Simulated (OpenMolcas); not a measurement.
# A workflow on C6H16O2Si (diethoxydimethylsilane)

Aim: a single-point energy (HF/ANO-XS-MB), then the energy (CASSCF(8,8)/ANO-XS-VDZ), then a single-point energy (CASPT2(8,8)/ANO-XS-VDZ) of C6H16O2Si (diethoxydimethylsilane). 

The results are computed with OpenMolcas 26.06.

## 1. The molecule

The species is C6H16O2Si (25 atoms), meant as a singlet with charge 0. SMILES: `CCO[Si](C)(C)OCC`. The shape is that of a GFN2-xTB optimisation. This is one conformer, not always the lowest.

Some bond lengths: C1–C2 1.521 Å, C2–O3 1.405 Å, O3–Si4 1.620 Å, Si4–C5 1.897 Å, Si4–C6 1.911 Å, Si4–O7 1.636 Å, O7–C8 1.403 Å, C8–C9 1.522 Å, C1–H10 1.087 Å, C1–H11 1.087 Å, C1–H12 1.086 Å, C2–H13 1.095 Å, C2–H14 1.097 Å, C5–H15 1.085 Å, C5–H16 1.084 Å, C5–H17 1.086 Å. Some angles: C1–C2–O3 109.3°, C2–O3–Si4 128.8°, O3–Si4–C5 103.9°, O3–Si4–C6 113.2°, O3–Si4–O7 105.7°, C5–Si4–C6 111.2°, C5–Si4–O7 112.9°, C6–Si4–O7 109.7°, Si4–O7–C8 128.8°, O7–C8–C9 109.5°.

## 2. A single-point energy at HF/ANO-XS-MB (DKH2) (run 1)

Input file step1.inp:

```
* C6H16O2Si Hartree-Fock

&gateway
 coord
 25
 angstrom
 C       -1.236150      -2.140270       2.739160
 C       -1.275140      -1.046970       1.682500
 O        0.030950      -0.592620       1.434810
 Si       0.537830       0.495900       0.346910
 C        2.427200       0.459310       0.510940
 C       -0.150000       2.251230       0.662030
 O        0.012860      -0.048790      -1.103710
 C        0.216640       0.505890      -2.376270
 C       -0.364940      -0.421490      -3.433030
 H       -0.809100      -1.750150       3.659080
 H       -2.240920      -2.504050       2.937180
 H       -0.618050      -2.964500       2.394420
 H       -1.708670      -1.428550       0.752140
 H       -1.890670      -0.207890       2.028770
 H        2.820310      -0.526900       0.286060
 H        2.749060       0.720130       1.512320
 H        2.886960       1.163570      -0.175600
 H        0.301640       2.987280       0.002940
 H       -1.224800       2.286080       0.497820
 H        0.034170       2.575410       1.681550
 H        1.290550       0.647450      -2.547330
 H       -0.267360       1.488930      -2.427140
 H        0.120340      -1.392280      -3.380370
 H       -1.429630      -0.557700      -3.262470
 H       -0.213100       0.000980      -4.422720
 basis=ANO-XS-MB
 group=NoSym

&seward
 relativistic=R02E00

&scf
 prorbitals=1 1
```

Run with:

```bash
$ export MOLCAS_MEM=1860
$ pymolcas step1.inp > step1.log
```

The log of the run:

```text
--- Start Module: gateway ---
[...]
--- Stop Module: gateway /rc=_RC_ALL_IS_WELL_ ---
--- Start Module: seward ---
[...]
      Basis functions           65
--- Stop Module: seward /rc=_RC_ALL_IS_WELL_ ---
[...]
--- Start Module: scf ---
[...]
       Convergence after   9 Iterations
[...]
::    Total SCF energy                               -675.1127898675
[...]
      Total spin, S                                     0.0000000000
[...]
      Total electronic charge=   82.000000
      Total            charge=   -0.000000
[...]
      Dipole Moment (debye):
      Origin of the operator (angstrom)=    0.0740   -0.0037    0.0807
                   X= -3.4242E-01               Y=  1.4985E+00               Z= -8.4848E-01           Total=  1.7557E+00
      Quadrupole Moment (debye*angstrom):
[...]
--- Stop Module: scf /rc=_RC_ALL_IS_WELL_ ---
[...]
```

Wall time 4.5 s (1 thread of Arm Neoverse V1, shared host); peak memory 0.41 GiB.

## 3. A single-point energy at CASSCF(8,8)/ANO-XS-VDZ (DKH2, RICD fitting) (run 2)

Input file step2.input:

```
&gateway
coord
25
angstrom
C       -1.236150      -2.140270       2.739160
C       -1.275140      -1.046970       1.682500
O        0.030950      -0.592620       1.434810
Si       0.537830       0.495900       0.346910
C        2.427200       0.459310       0.510940
C       -0.150000       2.251230       0.662030
O        0.012860      -0.048790      -1.103710
C        0.216640       0.505890      -2.376270
C       -0.364940      -0.421490      -3.433030
H       -0.809100      -1.750150       3.659080
H       -2.240920      -2.504050       2.937180
H       -0.618050      -2.964500       2.394420
H       -1.708670      -1.428550       0.752140
H       -1.890670      -0.207890       2.028770
H        2.820310      -0.526900       0.286060
H        2.749060       0.720130       1.512320
H        2.886960       1.163570      -0.175600
H        0.301640       2.987280       0.002940
H       -1.224800       2.286080       0.497820
H        0.034170       2.575410       1.681550
H        1.290550       0.647450      -2.547330
H       -0.267360       1.488930      -2.427140
H        0.120340      -1.392280      -3.380370
H       -1.429630      -0.557700      -3.262470
H       -0.213100       0.000980      -4.422720
basis=ANO-XS-MB
group=NoSym
&seward
relativistic=R02E00
&rasscf
fileorb=$CurrDir/step1.ScfOrb
spin=1
nactel=8 0 0
inactive=37
ras2=8
orblisting=Nothing
>>> COPY $Project.RunFile RUNFIL1
>>> COPY $Project.RasOrb INPORB
&gateway
coord
25
angstrom
C       -1.236150      -2.140270       2.739160
C       -1.275140      -1.046970       1.682500
O        0.030950      -0.592620       1.434810
Si       0.537830       0.495900       0.346910
C        2.427200       0.459310       0.510940
C       -0.150000       2.251230       0.662030
O        0.012860      -0.048790      -1.103710
C        0.216640       0.505890      -2.376270
C       -0.364940      -0.421490      -3.433030
H       -0.809100      -1.750150       3.659080
H       -2.240920      -2.504050       2.937180
H       -0.618050      -2.964500       2.394420
H       -1.708670      -1.428550       0.752140
H       -1.890670      -0.207890       2.028770
H        2.820310      -0.526900       0.286060
H        2.749060       0.720130       1.512320
H        2.886960       1.163570      -0.175600
H        0.301640       2.987280       0.002940
H       -1.224800       2.286080       0.497820
H        0.034170       2.575410       1.681550
H        1.290550       0.647450      -2.547330
H       -0.267360       1.488930      -2.427140
H        0.120340      -1.392280      -3.380370
H       -1.429630      -0.557700      -3.262470
H       -0.213100       0.000980      -4.422720
basis=ANO-XS-VDZ
group=NoSym
ricd
&seward
relativistic=R02E00
>>> COPY $Project.RunFile RUNFIL2
&expbas
&rasscf
fileorb=$Project.ExpOrb
spin=1
nactel=8 0 0
inactive=37
ras2=8
orblisting=Nothing
orbappear=Compact
```

Run with:

```bash
$ export MOLCAS_MEM=1860
$ pymolcas step2.input > step2.log
```

The log of the run:

```text
--- Start Module: gateway ---
[...]
--- Stop Module: gateway /rc=_RC_ALL_IS_WELL_ ---
[...]
      Basis functions           65
[...]
      Number of active orbitals                  8
[...]
      Spin quantum number                      0.0
[...]
      Active orbitals                            8
[...]
      Number of CSFs                          1764
[...]
      Number of root(s) required                 1
[...]
      Convergence after 41 iterations
[...]
      printout of CI-coefficients larger than  0.05 for root  1
      energy=    -675.165052
      conf/sym  11111111     Coeff  Weight
             1  22220000  -0.98314 0.96657
            23  22200020   0.05803 0.00337
            36  22ud00ud  -0.05209 0.00271
            90  20220200   0.08297 0.00688
      Natural orbitals and occupation numbers for root  1
      sym 1:   1.990213   1.976627   1.984848   1.980562   0.009776   0.021829   0.023045   0.013100
      ************************************************************************************************************************
      *                                                    Final results                                                     *
[...]
::    RASSCF root number  1 Total energy:   -675.16505221
[...]
      Basis functions          117
[...]
--- Start Module: expbas ---
[...]
--- Stop Module: expbas /rc=_RC_ALL_IS_WELL_ ---
--- Start Module: rasscf ---
[...]
      Convergence after 16 iterations
[...]
      Natural orbitals and occupation numbers for root  1
      sym 1:   1.986512   1.976954   1.981531   1.979638   0.012236   0.022455   0.024726   0.015948
      ************************************************************************************************************************
      *                                                    Final results                                                     *
[...]
::    RASSCF root number  1 Total energy:   -675.92614798
[...]
      Total electronic charge=   82.000000
      Total            charge=   -0.000000
[...]
      Dipole Moment (debye):
      Origin of the operator (angstrom)=    0.0740   -0.0037    0.0807
                   X= -3.3763E-01               Y=  1.7374E+00               Z= -1.0143E+00           Total=  2.0399E+00
      Quadrupole Moment (debye*angstrom):
[...]
--- Stop Module: rasscf /rc=_RC_ALL_IS_WELL_ ---
[...]
```

It took 22 s on 1 thread of Arm Neoverse V1, shared host; peak memory 0.41 GiB.

## 4. A single-point energy at CASPT2(8,8)/ANO-XS-VDZ (DKH2, RICD fitting, ipea shift 0.25 Eh, pt2 variant SS) (run 3)

Input file step3.inp:

```
>>> EXPORT MOLCAS_PRINT=2
&GATEWAY
COORD
25
angstrom
C       -1.236150      -2.140270       2.739160
C       -1.275140      -1.046970       1.682500
O        0.030950      -0.592620       1.434810
Si       0.537830       0.495900       0.346910
C        2.427200       0.459310       0.510940
C       -0.150000       2.251230       0.662030
O        0.012860      -0.048790      -1.103710
C        0.216640       0.505890      -2.376270
C       -0.364940      -0.421490      -3.433030
H       -0.809100      -1.750150       3.659080
H       -2.240920      -2.504050       2.937180
H       -0.618050      -2.964500       2.394420
H       -1.708670      -1.428550       0.752140
H       -1.890670      -0.207890       2.028770
H        2.820310      -0.526900       0.286060
H        2.749060       0.720130       1.512320
H        2.886960       1.163570      -0.175600
H        0.301640       2.987280       0.002940
H       -1.224800       2.286080       0.497820
H        0.034170       2.575410       1.681550
H        1.290550       0.647450      -2.547330
H       -0.267360       1.488930      -2.427140
H        0.120340      -1.392280      -3.380370
H       -1.429630      -0.557700      -3.262470
H       -0.213100       0.000980      -4.422720
BASIS=ANO-XS-VDZ
GROUP=NoSym
RICD
&SEWARD
RELATIVISTIC=R02E00
&RASSCF
FILEORB=$CurrDir/step2.RasOrb
SPIN=1
NACTEL=8 0 0
INACTIVE=37
RAS2=8
ORBLISTING=Nothing
ORBAPPEAR=Compact
&CASPT2
IMAGINARY=0.2
```

Run with:

```bash
$ export MOLCAS_MEM=1860
$ pymolcas step3.inp > step3.log
```

The log of the run:

```text
--- Start Module: gateway ---
[...]
--- Stop Module: gateway /rc=_RC_ALL_IS_WELL_ ---
[...]
      Basis functions          117
[...]
--- Start Module: rasscf ---
[...]
      Number of active orbitals                  8
[...]
      Spin quantum number                      0.0
[...]
      Active orbitals                            8
[...]
      Number of CSFs                          1764
[...]
      Number of root(s) required                 1
[...]
      Convergence after 11 iterations
[...]
      printout of CI-coefficients larger than  0.05 for root  1
      energy=    -675.926149
      conf/sym  11111111     Coeff  Weight
             1  22220000   0.98125 0.96285
            51  u22du0d0   0.05468 0.00299
            90  20220200  -0.07339 0.00539
      Natural orbitals and occupation numbers for root  1
      sym 1:   1.986524   1.976940   1.981527   1.979621   0.012203   0.022467   0.024759   0.015959
      ************************************************************************************************************************
      *                                                    Final results                                                     *
[...]
::    RASSCF root number  1 Total energy:   -675.92614880
[...]
      Total electronic charge=   82.000000
      Total            charge=   -0.000000
[...]
      Dipole Moment (debye):
      Origin of the operator (angstrom)=    0.0740   -0.0037    0.0807
                   X= -3.3734E-01               Y=  1.7365E+00               Z= -1.0146E+00           Total=  2.0393E+00
      Quadrupole Moment (debye*angstrom):
[...]
--- Stop Module: rasscf /rc=_RC_ALL_IS_WELL_ ---
[...]
--- Start Module: caspt2 ---
[...]
      E2 (Variational):          -0.7522011345
      Total energy:            -676.6783499312
[...]
      Reference weight:           0.78492
[...]
::    CASPT2 Root  1     Total energy:   -676.67834993
[...]
--- Stop Module: caspt2 /rc=_RC_ALL_IS_WELL_ ---
[...]
```

Wall time 21 s (1 thread of Arm Neoverse V1, shared host); peak memory 0.084 GiB.

## 5. Results

```
                                                     quantity          value
                            run 1, HF/ANO-XS-MB: total energy  -675.11279 Eh
                           run 1, HF/ANO-XS-MB: dipole moment         1.76 D
                             run 1, HF/ANO-XS-MB: HOMO energy      -12.77 eV
                             run 1, HF/ANO-XS-MB: LUMO energy        6.83 eV
                           run 1, HF/ANO-XS-MB: HOMO–LUMO gap       19.60 eV
                  run 2, CASSCF(8,8)/ANO-XS-VDZ: total energy  -675.92615 Eh
run 2, CASSCF(8,8)/ANO-XS-VDZ: dipole moment (CASSCF density)         2.04 D
                  run 3, CASPT2(8,8)/ANO-XS-VDZ: total energy  -676.67835 Eh
run 3, CASPT2(8,8)/ANO-XS-VDZ: dipole moment (CASSCF density)         2.04 D
```

What this shows: Mulliken charges (run 1, HF/ANO-XS-MB) run from -1.11 on C6 to +2.08 on Si4.
